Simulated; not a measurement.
# Ni started in the widest void in diamond Si, 65 atoms, charge 0, part 4 of 4

unnamed code, PAW.

## (5) Single point with HSE06

Input file in.yaml:

```yaml
crystal:
  lattice:
    - [10.865579, 0.000000, 0.000000]
    - [0.000000, 10.865579, 0.000000]
    - [0.000000, 0.000000, 10.865579]
  atoms:
    - { symbol: Si, position: [0.001699, 0.001711, 0.001800] }
    - { symbol: Si, position: [0.997511, 0.997671, 0.497531] }
    - { symbol: Si, position: [0.997506, 0.497379, 0.997771] }
    - { symbol: Si, position: [0.002386, 0.503219, 0.503257] }
    - { symbol: Si, position: [0.497266, 0.997693, 0.997792] }
    - { symbol: Si, position: [0.503159, 0.002393, 0.503211] }
    - { symbol: Si, position: [0.503145, 0.503321, 0.002332] }
    - { symbol: Si, position: [0.497846, 0.497885, 0.498022] }
    - { symbol: Si, position: [0.127154, 0.127190, 0.127490] }
    - { symbol: Si, position: [0.121718, 0.121895, 0.623150] }
    - { symbol: Si, position: [0.121817, 0.622630, 0.122249] }
    - { symbol: Si, position: [0.127652, 0.627520, 0.627730] }
    - { symbol: Si, position: [0.622617, 0.121884, 0.122301] }
    - { symbol: Si, position: [0.627339, 0.127760, 0.627712] }
    - { symbol: Si, position: [0.627359, 0.627517, 0.127971] }
    - { symbol: Si, position: [0.623323, 0.623333, 0.623703] }
    - { symbol: Si, position: [0.249940, 0.250120, 0.998543] }
    - { symbol: Si, position: [0.248377, 0.248562, 0.505304] }
    - { symbol: Si, position: [0.248693, 0.748539, 0.000088] }
    - { symbol: Si, position: [0.251002, 0.751638, 0.500622] }
    - { symbol: Si, position: [0.748484, 0.248727, 0.000093] }
    - { symbol: Si, position: [0.751533, 0.251108, 0.500653] }
    - { symbol: Si, position: [0.750679, 0.750805, 0.000216] }
    - { symbol: Si, position: [0.748924, 0.748953, 0.500505] }
    - { symbol: Si, position: [0.376470, 0.376662, 0.120160] }
    - { symbol: Si, position: [0.374907, 0.375083, 0.626942] }
    - { symbol: Si, position: [0.373919, 0.873487, 0.124840] }
    - { symbol: Si, position: [0.376298, 0.876535, 0.625406] }
    - { symbol: Si, position: [0.873382, 0.374026, 0.124870] }
    - { symbol: Si, position: [0.876481, 0.376331, 0.625408] }
    - { symbol: Si, position: [0.876076, 0.876109, 0.124997] }
    - { symbol: Si, position: [0.874227, 0.874351, 0.625287] }
    - { symbol: Si, position: [0.249977, 0.998209, 0.250306] }
    - { symbol: Si, position: [0.248755, 0.999694, 0.748849] }
    - { symbol: Si, position: [0.248579, 0.504611, 0.248787] }
    - { symbol: Si, position: [0.251035, 0.500451, 0.751854] }
    - { symbol: Si, position: [0.748658, 0.999675, 0.248981] }
    - { symbol: Si, position: [0.750696, 0.000011, 0.750990] }
    - { symbol: Si, position: [0.751593, 0.500480, 0.251310] }
    - { symbol: Si, position: [0.749050, 0.500111, 0.749199] }
    - { symbol: Si, position: [0.376182, 0.120103, 0.376818] }
    - { symbol: Si, position: [0.373849, 0.124749, 0.873673] }
    - { symbol: Si, position: [0.374839, 0.626712, 0.375196] }
    - { symbol: Si, position: [0.376211, 0.625498, 0.876576] }
    - { symbol: Si, position: [0.873396, 0.124764, 0.374174] }
    - { symbol: Si, position: [0.875908, 0.124923, 0.876363] }
    - { symbol: Si, position: [0.876379, 0.625394, 0.376513] }
    - { symbol: Si, position: [0.874194, 0.625145, 0.874500] }
    - { symbol: Si, position: [0.998299, 0.250185, 0.250300] }
    - { symbol: Si, position: [0.999529, 0.248814, 0.748913] }
    - { symbol: Si, position: [0.999631, 0.748641, 0.248981] }
    - { symbol: Si, position: [0.999886, 0.750835, 0.751001] }
    - { symbol: Si, position: [0.504880, 0.248856, 0.248688] }
    - { symbol: Si, position: [0.500272, 0.251177, 0.751822] }
    - { symbol: Si, position: [0.500256, 0.751624, 0.251327] }
    - { symbol: Si, position: [0.500109, 0.749122, 0.749139] }
    - { symbol: Si, position: [0.120384, 0.376455, 0.376713] }
    - { symbol: Si, position: [0.124566, 0.373995, 0.873639] }
    - { symbol: Si, position: [0.124537, 0.873427, 0.374193] }
    - { symbol: Si, position: [0.124919, 0.875982, 0.876301] }
    - { symbol: Si, position: [0.626798, 0.375047, 0.375194] }
    - { symbol: Si, position: [0.625334, 0.376269, 0.876640] }
    - { symbol: Si, position: [0.625355, 0.876359, 0.376515] }
    - { symbol: Si, position: [0.625016, 0.874335, 0.874516] }
    - { symbol: Ni, position: [0.312682, 0.312058, 0.312616] }
  symmetry: { detect: false }
kpoints:
  mp_grid: { grid: [1, 1, 1], shift: [0.25, 0.25, 0.25] }
hamiltonian:
  xc: hse06
scf:
  occupations: { method: fermi_dirac, width: 0.01 }
output:
  forces: true
  eigenvalues: true
  populations: true
  eigenstates: { kpoints: [[0.25, 0.25, 0.25]], e_range: [-6.0, 6.0], localisation: true }
```

Started as:

```
dft run in.yaml --threads 4 --pin off --max-ram 61750MiB --runs-dir r --events-out ev --progress --plain --backend cuda --devices 0, --max-vram 37GiB
```

Output:

```text
Pseudopotentials: kind: paw
Functional definition: HSE06
  parameter a = 0.25
  parameter omega = 0.11/bohr
  exchange = pbe_x - a*pbe_x_sr(omega) + a*exact_x_sr(omega)
  correlation = pbe_c
Crystal: 65 atoms, lattice volume = 1282.799 Å³
Basis set: ecut = 420 eV, 25173 PW (Γ), exchange–correlation on 150×150×150 points (8 copies of the dense FFT grid, shifted against one another)
Bands: 202, of which v1, the nominal top of the filled ones, is band 137 counted from 1 (136 counted from 0)
Symmetry: 1 space group operations
k-points: 1
Non-local potential: Si, projectors of the file, l = 0: 2, l = 1: 2, l = 2: 2
Non-local potential: Ni, projectors of the file, l = 0: 3, l = 1: 2, l = 2: 3, l = 3: 1
PAW form: soft (Blöchl's): semilocal exchange-correlation on the pseudo side does not see the compensation charge
PAW frozen core: Si, regenerated for the run's functional, and the local potential with it (the file was generated under x = pbe(κ = 0.804, μ = 0.2195149727645171), c = pbe(β = 0.06672455060314922))
PAW frozen core: Ni, regenerated for the run's functional, and the local potential with it (the file was generated under x = pbe(κ = 0.804, μ = 0.2195149727645171), c = pbe(β = 0.06672455060314922))
PAW one-centre angular grid: Si, 110 points (default); XC on 64 Gauss nodes
PAW one-centre angular grid: Ni, 590 points (default); XC on 96 Gauss nodes
Initial density: superposition of atomic densities (neutral atoms: chi_scale 0, normalization atom), corrected by the library's trained network
Initial wavefunctions: pseudopotential atomic-orbital guess
Functional: x = pbe(κ = 0.804, μ = 0.2195149727645171), c = pbe(β = 0.06672455060314922), warm-up for x = pbe(κ = 0.804, μ = 0.2195149727645171) + 0.25 (exact − pbe) at short range (hse, ω = 0.20786987370883472 Å⁻¹), c = pbe(β = 0.06672455060314922); HSE06 as pw.x's `hse` composes it (authors' and Libxc's form: `xc: wpbeh`)
SCF iter   1: F=—  HF=-46530.359076 eV  |F-HF|=—  |Δ(HF+E_count)|=         —  Δρ=3.79e-3  dr2=2.16e-1  ethr=1.77e-3  ⟨swp⟩=19.0  Hψ=1194  notcnv=0
preconditioner: auto → none  [insulator: Δε(μ)=0.865 eV  Ē_g=7.768 eV  σ=0.010 eV  W_gap=1.00  n_scr=202 (ndim 8)  ℏωp=16.9 eV  f_vac=0.000  D(μ)=0.00/eV (n_scr^D=0)]
SCF iter   2: F=—  HF=-46530.337227 eV  |F-HF|=—  |Δ(HF+E_count)|=   2.18e-2  Δρ=1.46e-3  dr2=2.30e-2  ethr=7.90e-5  ⟨swp⟩=6.0  Hψ=505  notcnv=0  defer=4
SCF iter   3: F=—  HF=-46530.338287 eV  |F-HF|=—  |Δ(HF+E_count)|=   1.06e-3  Δρ=4.89e-4  dr2=5.68e-3  ethr=8.39e-6  ⟨swp⟩=11.0  Hψ=597  notcnv=0  defer=1
SCF iter   4: F=—  HF=-46530.337579 eV  |F-HF|=—  |Δ(HF+E_count)|=   7.08e-4  Δρ=1.45e-4  dr2=7.53e-4  ethr=2.07e-6  ⟨swp⟩=8.0  Hψ=592  notcnv=0  defer=1
iter 5 solved again at ethr=1.05e-8 eV; its pass at ethr=2.75e-7 eV (dr2=2.89e-5 eV) is discarded
SCF iter   5: F=-46530.337478 eV  HF=-46530.337492 eV  |F-HF|=1.41e-5  |Δ(HF+E_count)|=   8.77e-5  Δρ=4.57e-5  dr2=3.09e-5  ethr=1.05e-8  ⟨swp⟩=4.0  Hψ=822  notcnv=0
SCF 1 stopped early in 5 iterations: F = -46530.337478 eV  dr2 = 3.09e-5
Initial density: handed on by an earlier stage of this run
Initial wavefunctions: those handed on with the density
Functional: x = pbe(κ = 0.804, μ = 0.2195149727645171) + 0.25 (exact − pbe) at short range (hse, ω = 0.20786987370883472 Å⁻¹), c = pbe(β = 0.06672455060314922); HSE06 as pw.x's `hse` composes it (authors' and Libxc's form: `xc: wpbeh`)
Exchange kernel: α = 0.2500, screened, ω = 0.2079 Å⁻¹, Wigner–Seitz truncation, v(0) = 943.1428 eV·Å³, q-mesh 1×1×1, nearest image of the exchange supercell L = 10.87 Å, pair-density grid 48×48×48, without the augmentation charges, whose exchange is taken in its separable form (sized by the pseudopotential files, 75×75×75 at the most)
Frozen-core exchange: fock
SCF iter   1: F=—  HF=-46560.037469 eV  |F-HF|=—  |Δ(HF+E_count)|=         —  Δρ=1.20e-2  dr2=1.78e0  ethr=1.13e-7  ⟨swp⟩=12.0  Hψ=1347  notcnv=0
preconditioner: auto → none  [insulator: Δε(μ)=1.473 eV  Ē_g=9.039 eV  σ=0.010 eV  W_gap=1.00  n_scr=202 (ndim 8)  ℏωp=16.9 eV  f_vac=0.000  D(μ)=0.00/eV (n_scr^D=0)]
SCF iter   2: F=—  HF=-46561.944633 eV  |F-HF|=—  |Δ(HF+E_count)|=    1.91e0  Δρ=5.21e-2  dr2=3.44e1  ethr=1.13e-7  ⟨swp⟩=11.0  Hψ=1133  notcnv=0  defer=2  recentre
SCF iter   3: F=—  HF=-46559.894937 eV  |F-HF|=—  |Δ(HF+E_count)|=    2.05e0  Δρ=7.22e-3  dr2=8.18e-1  ethr=1.13e-7  ⟨swp⟩=8.0  Hψ=1136  notcnv=0
SCF iter   4: F=—  HF=-46559.816273 eV  |F-HF|=—  |Δ(HF+E_count)|=   7.87e-2  Δρ=2.41e-3  dr2=8.20e-2  ethr=1.13e-7  ⟨swp⟩=6.0  Hψ=895  notcnv=0
SCF iter   5: F=—  HF=-46559.916306 eV  |F-HF|=—  |Δ(HF+E_count)|=   1.00e-1  Δρ=1.08e-3  dr2=1.98e-2  ethr=1.13e-7  ⟨swp⟩=6.0  Hψ=937  notcnv=0
SCF iter   6: F=—  HF=-46559.916218 eV  |F-HF|=—  |Δ(HF+E_count)|=   8.74e-5  Δρ=1.37e-3  dr2=2.80e-2  ethr=1.13e-7  ⟨swp⟩=4.0  Hψ=527  notcnv=0
SCF iter   7: F=—  HF=-46559.913284 eV  |F-HF|=—  |Δ(HF+E_count)|=   2.93e-3  Δρ=6.34e-4  dr2=6.51e-3  ethr=1.13e-7  ⟨swp⟩=6.0  Hψ=779  notcnv=0
SCF iter   8: F=—  HF=-46559.912921 eV  |F-HF|=—  |Δ(HF+E_count)|=   3.63e-4  Δρ=3.77e-4  dr2=2.40e-3  ethr=1.13e-7  ⟨swp⟩=4.0  Hψ=400  notcnv=0
SCF iter   9: F=—  HF=-46559.916999 eV  |F-HF|=—  |Δ(HF+E_count)|=   4.08e-3  Δρ=1.88e-4  dr2=5.88e-4  ethr=1.13e-7  ⟨swp⟩=5.0  Hψ=694  notcnv=0
SCF iter  10: F=—  HF=-46559.916874 eV  |F-HF|=—  |Δ(HF+E_count)|=   1.25e-4  Δρ=5.28e-5  dr2=8.51e-5  ethr=1.13e-7  ⟨swp⟩=4.0  Hψ=401  notcnv=0
SCF iter  11: F=—  HF=-46559.917101 eV  |F-HF|=—  |Δ(HF+E_count)|=   2.27e-4  Δρ=1.12e-4  dr2=1.23e-4  ethr=2.09e-8  ⟨swp⟩=5.0  Hψ=507  notcnv=0
SCF iter  12: F=-46559.917076 eV  HF=-46559.917085 eV  |F-HF|=8.89e-6  |Δ(HF+E_count)|=   1.66e-5  Δρ=2.93e-5  dr2=1.17e-5  ethr=2.09e-8  ⟨swp⟩=5.0  Hψ=374  notcnv=0
SCF 2 stopped early in 12 iterations: F = -46559.917076 eV  dr2 = 1.17e-5
  Residual-converged pass: ⟨swp⟩=4.0  Hψ=539  notcnv=0  max |occ|·‖R‖ = 5.5e-6 eV (tolerance 6.7e-6 eV)  dr2=1.14e-5  dr2_onsite=1.44e-6  max |Δocc| = 0.0e0
hybrid outer 1: dexx = +1.363e-1 eV, tail = 1.06e-4 eV
SCF iter   1: F=—  HF=-46559.916139 eV  |F-HF|=—  |Δ(HF+E_count)|=         —  Δρ=3.81e-5  dr2=1.63e-5  ethr=1.93e-7  ⟨swp⟩=6.0  Hψ=509  notcnv=0
preconditioner: auto → none  [insulator: Δε(μ)=1.437 eV  Ē_g=9.026 eV  σ=0.010 eV  W_gap=1.00  n_scr=202 (ndim 8)  ℏωp=16.9 eV  f_vac=0.000  D(μ)=0.00/eV (n_scr^D=0)]
SCF iter   2: F=—  HF=-46559.916138 eV  |F-HF|=—  |Δ(HF+E_count)|=   1.56e-6  Δρ=6.17e-6  dr2=1.51e-6  ethr=5.32e-9  ⟨swp⟩=4.0  Hψ=379  notcnv=0
SCF iter   3: F=—  HF=-46559.916138 eV  |F-HF|=—  |Δ(HF+E_count)|=   6.97e-7  Δρ=1.17e-5  dr2=1.54e-6  ethr=5.05e-10  ⟨swp⟩=6.0  Hψ=456  notcnv=0
SCF iter   4: F=—  HF=-46559.916138 eV  |F-HF|=—  |Δ(HF+E_count)|=   1.83e-7  Δρ=1.84e-6  dr2=3.39e-8  ethr=5.05e-10  ⟨swp⟩=6.0  Hψ=380  notcnv=0
SCF iter   5: F=—  HF=-46559.916138 eV  |F-HF|=—  |Δ(HF+E_count)|=   6.45e-8  Δρ=1.85e-6  dr2=9.93e-8  ethr=1.48e-11 (applied; sched 8.86e-12)  ⟨swp⟩=7.0  Hψ=656  notcnv=0
SCF iter   6: F=-46559.916138 eV  HF=-46559.916138 eV  |F-HF|=1.94e-8  |Δ(HF+E_count)|=   1.22e-8  Δρ=3.86e-7  dr2=2.03e-8  ethr=9.61e-12 (applied; sched 8.86e-12)  ⟨swp⟩=4.0  Hψ=425  notcnv=0
SCF 3 converged in 6 iterations: F = -46559.916138 eV  dr2 = 2.03e-8
  Residual-converged pass: ⟨swp⟩=3.0  Hψ=366  notcnv=0  max |occ|·‖R‖ = 2.4e-6 eV (tolerance 2.5e-6 eV)  dr2=2.05e-8  dr2_onsite=1.28e-10  max |Δocc| = 0.0e0
[... from here the SCF cycle lines were not kept, up to the last twenty ...]
hybrid outer 2: dexx = +1.165e-6 eV, tail = 1.61e-7 eV, Δε = 7.44e-3 eV (about 3.84e-4 eV left of the loop's levels), ΔF = 7.24e-4 eV/Å (tail 7.36e-4)
NSCF: frozen V_eff on 1 k-points
hybrid SCF converged: 2 outer / 18 inner (+5 warm-up), last move |dexx| = 1.16e-6 eV, tail = 1.61e-7 eV
Stability not checked: this state was not tested for a lower state beside it, because the functional holds exact exchange (a hybrid, or Hartree-Fock), whose exchange loop this test does not read (fock_operator; see scf.lower_state_search)
Free energy (F): -46559.916139 eV
Harris-Foulkes:  -46559.916139 eV  (|F-HF|=1.94e-8)
Internal energy: -46559.916139 eV  (E = F + TS)
E sigma→0 (E₀):  -46559.916139 eV
Fermi energy:    6.720684 eV
--- Per-component energies (eV) ---
  E_band       = -418.601466
  E_kinetic    = 2886.816879
  E_local      = -9113.708416  (includes V_loc(G=0)·N_el)
  E_nonlocal   = 2272.220635
  E_hartree    = 3816.509646
  E_xc         = -2951.149602
  E_vxc        = -2535.491177  (∫ρ·V_xc dr)
  E_exx        = -454.279909  (= α·E_x^exact, valence–valence)
  E_paw        = -34700.593819  (= ΣΔE_a)
  E_vpaw       = -652.903696  (= ΣTr[D̂ρ^β])
  E_aug_tail   = 0.000933  (compensation charges beyond the density's cutoff)
  E_ewald      = -8311.732770
  E_core_change = -3.999715  (= ΣΔE_core)
  E_smearing   = -0.000000  (= −TS)
  E_closure    = 0.000000  (closes the sum)
  Σ components = -46559.916139   (vs F -46559.916139, Δ=-1.46e-11)
--- Forces (eV/Å), atoms counted from 1 ---
  atom   1  Si    -0.00453017    -0.00332165    -0.00086158
  atom   2  Si     0.00437391     0.00147887    -0.00271828
  atom   3  Si     0.00368603    -0.00405306     0.00434140
  atom   4  Si    -0.02902902    -0.02661302    -0.02317115
  atom   5  Si    -0.00464777     0.00130135     0.00464078
  atom   6  Si    -0.02236890    -0.03297123    -0.01716808
  atom   7  Si    -0.02139450    -0.02529449    -0.02686800
  atom   8  Si     0.02174459     0.02629208     0.02765523
  atom   9  Si    -0.02666280    -0.02205331    -0.02808768
  atom  10  Si     0.02529555     0.02136993     0.02697957
  atom  11  Si     0.02669159     0.02897663     0.02329660
  atom  12  Si     0.00401522    -0.00360394    -0.00435483
  atom  13  Si     0.03283455     0.02238093     0.01715416
  atom  14  Si    -0.00138553     0.00485776    -0.00457591
  atom  15  Si    -0.00141228    -0.00432514     0.00277440
  atom  16  Si     0.00322292     0.00461078     0.00093300
  atom  17  Si     0.01532598     0.01175618    -0.01182846
  atom  18  Si     0.00006139    -0.01444248    -0.02550441
  atom  19  Si    -0.00605564     0.00946834    -0.01277951
  atom  20  Si     0.00216686    -0.00672104    -0.00355530
  atom  21  Si     0.00680487    -0.00315245    -0.01014239
  atom  22  Si    -0.00482091     0.00074326    -0.00592101
  atom  23  Si     0.00241489     0.00328818    -0.00824709
  atom  24  Si     0.01163279     0.00973871    -0.02497756
  atom  25  Si     0.01459577     0.00007208     0.02593326
  atom  26  Si    -0.01182440    -0.01545588     0.01168007
  atom  27  Si    -0.00070705     0.00461323     0.00587168
  atom  28  Si     0.00315950    -0.00682915     0.01011769
  atom  29  Si     0.00665665    -0.00216136     0.00361722
  atom  30  Si    -0.00932299     0.00612365     0.01276454
  atom  31  Si    -0.00978671    -0.01158783     0.02489124
  atom  32  Si    -0.00348602    -0.00248415     0.00815240
  atom  33  Si     0.01158797    -0.00884537     0.01136235
  atom  34  Si    -0.00490437    -0.00869366     0.00639478
  atom  35  Si    -0.00743709     0.00953193    -0.01865654
  atom  36  Si     0.00034158    -0.00339367    -0.00698194
  atom  37  Si     0.00427333    -0.00671869    -0.00146094
  atom  38  Si     0.00185185    -0.00674821     0.00323043
  atom  39  Si    -0.00651381    -0.00475620    -0.00040025
  atom  40  Si     0.00673005    -0.02090536     0.00861197
  atom  41  Si     0.03058998     0.02415598     0.00368291
  atom  42  Si     0.00026971     0.00234236     0.00448823
  atom  43  Si    -0.01084167     0.01229602    -0.01525674
  atom  44  Si     0.00532244     0.00593785    -0.00552613
  atom  45  Si     0.00437999     0.00096777    -0.00257698
  atom  46  Si    -0.00799530     0.02261617    -0.01177471
  atom  47  Si    -0.00692258     0.00868529     0.00676698
  atom  48  Si    -0.00227700     0.00669093    -0.00242186
  atom  49  Si    -0.01250013     0.01075164     0.01521307
  atom  50  Si    -0.00594368    -0.00540393     0.00569152
  atom  51  Si    -0.00861441     0.00706454    -0.00663930
  atom  52  Si    -0.00666733     0.00221135     0.00246501
  atom  53  Si    -0.02322188    -0.03055196    -0.00328250
  atom  54  Si    -0.00233186    -0.00031170    -0.00472485
  atom  55  Si    -0.00088599    -0.00444236     0.00248268
  atom  56  Si    -0.02269415     0.00800756     0.01167781
  atom  57  Si    -0.00956715     0.00780626     0.01928971
  atom  58  Si     0.00351358    -0.00046628     0.00695712
  atom  59  Si     0.00477225     0.00624451     0.00025549
  atom  60  Si     0.02083402    -0.00685552    -0.00863195
  atom  61  Si     0.00877757    -0.01173556    -0.01159794
  atom  62  Si     0.00879778     0.00490984    -0.00622647
  atom  63  Si     0.00661901    -0.00414754     0.00143134
  atom  64  Si     0.00667586    -0.00183459    -0.00330309
  atom  65  Ni    -0.01327632     0.01359116    -0.00059053
  max |Σ_I F_I| component: 9.37e-6 eV/Å
--- Band table (eV) ---
  k-point 0: bands = [... 125 lower levels ..., "4.6854", "4.6858", "4.8424", "4.8426", "4.8492", "4.9762", "4.9768", "5.1894", "5.3570", "5.3581", "5.9947", "5.9997", "7.4369", "7.6120", "7.6130", "7.9513", "7.9817", "7.9827", "8.3545", "8.4486", "8.5250", "8.5448", "8.5456", "8.6454", ... 53 higher levels ...]
--- Löwdin populations: 65 sites ---
  site symbol       q [e]
     0     Si      3.9617
     1     Si      3.9575
     2     Si      3.9575
     3     Si      3.9349
     4     Si      3.9575
     5     Si      3.9349
     6     Si      3.9350
     7     Si      3.9627
     8     Si      3.9629
     9     Si      3.9351
    10     Si      3.9350
    11     Si      3.9575
    12     Si      3.9350
    13     Si      3.9575
    14     Si      3.9575
    15     Si      3.9617
    16     Si      3.9618
    17     Si      4.0122
    18     Si      3.9641
    19     Si      3.9605
    20     Si      3.9640
    21     Si      3.9604
    22     Si      3.9620
    23     Si      3.9635
    24     Si      4.0122
    25     Si      3.9618
    26     Si      3.9604
    27     Si      3.9640
    28     Si      3.9605
    29     Si      3.9641
    30     Si      3.9635
    31     Si      3.9620
    32     Si      3.9618
    33     Si      3.9641
    34     Si      4.0128
    35     Si      3.9605
    36     Si      3.9641
    37     Si      3.9620
    38     Si      3.9605
    39     Si      3.9635
    40     Si      4.0130
    41     Si      3.9605
    42     Si      3.9619
    43     Si      3.9641
    44     Si      3.9605
    45     Si      3.9636
    46     Si      3.9642
    47     Si      3.9620
    48     Si      3.9618
    49     Si      3.9641
    50     Si      3.9642
    51     Si      3.9620
    52     Si      4.0130
    53     Si      3.9605
    54     Si      3.9605
    55     Si      3.9636
    56     Si      4.0128
    57     Si      3.9605
    58     Si      3.9605
    59     Si      3.9635
    60     Si      3.9618
    61     Si      3.9641
    62     Si      3.9641
    63     Si      3.9620
    64     Ni     17.6210
  spilling = 0.009780 (of n_electrons = 274.000000)
```

Run time: 35 s. Hardware: 1 × NVIDIA H100 80GB HBM3 with 4 threads of AMD EPYC 7R13, shared host; peak host memory 2.9 GiB.

Spacing of the frontier levels at the single k point (¼, ¼, ¼): 1.44 eV (6.000 to 7.437 eV).

Frontier states and how far they spread:

| level (eV) | spin | filling | atoms sharing it | main element | its share | largest atom |
| --- | --- | --- | --- | --- | --- | --- |
| 0.00 | both | 2.00 | 29.0 | Si | 0.88 | Ni65 (0.12) |
| 0.00 | both | 2.00 | 28.6 | Si | 0.88 | Ni65 (0.12) |
| 1.44 | both | 0.00 | 61.5 | Si | 0.96 | – |
| 1.61 | both | 0.00 | 62.8 | Si | 0.98 | – |
| 1.61 | both | 0.00 | 62.8 | Si | 0.98 | – |
| 1.95 | both | 0.00 | 63.5 | Si | 0.97 | – |
| 1.98 | both | 0.00 | 64.3 | Si | 0.99 | – |
| 1.98 | both | 0.00 | 64.3 | Si | 0.99 | – |

## (6) What came out

This closing draws on all 4 parts.

```
                   level        time  top filled to lowest empty (eV)
      PBEsol, relaxation  44 s (GPU)                             0.81
                   HSE06  36 s (GPU)                             1.53
HSE06, at the band's top  35 s (GPU)                             1.44
```

| quantity | value |
| --- | --- |
| relaxation | 13 recorded steps, 0.60 eV gained |
| largest shift | 0.69 Å (Ni65) |
| barrier forwards, backwards | 0.11, 0.11 eV |
| jump | Ni by 2.91 Å |
| band iterations | 7 |
| top less start by HSE06 | 0.08 eV |

The relaxation lowers the energy by 0.60 eV; the largest shift is 0.69 Å (Ni65). The PBEsol barrier is 0.11 eV forwards and 0.11 eV back, about 4 times kT at 300 K. The cell's size and k points aren't converged for it. The program's check left the order of the top open. On the same two geometries HSE06 gives 0.08 eV. At the same k points, PBEsol gives a spacing 0.72 eV smaller than the 1.53 eV of HSE06. In a defect cell this spacing can involve defect levels, so it need not be the gap.
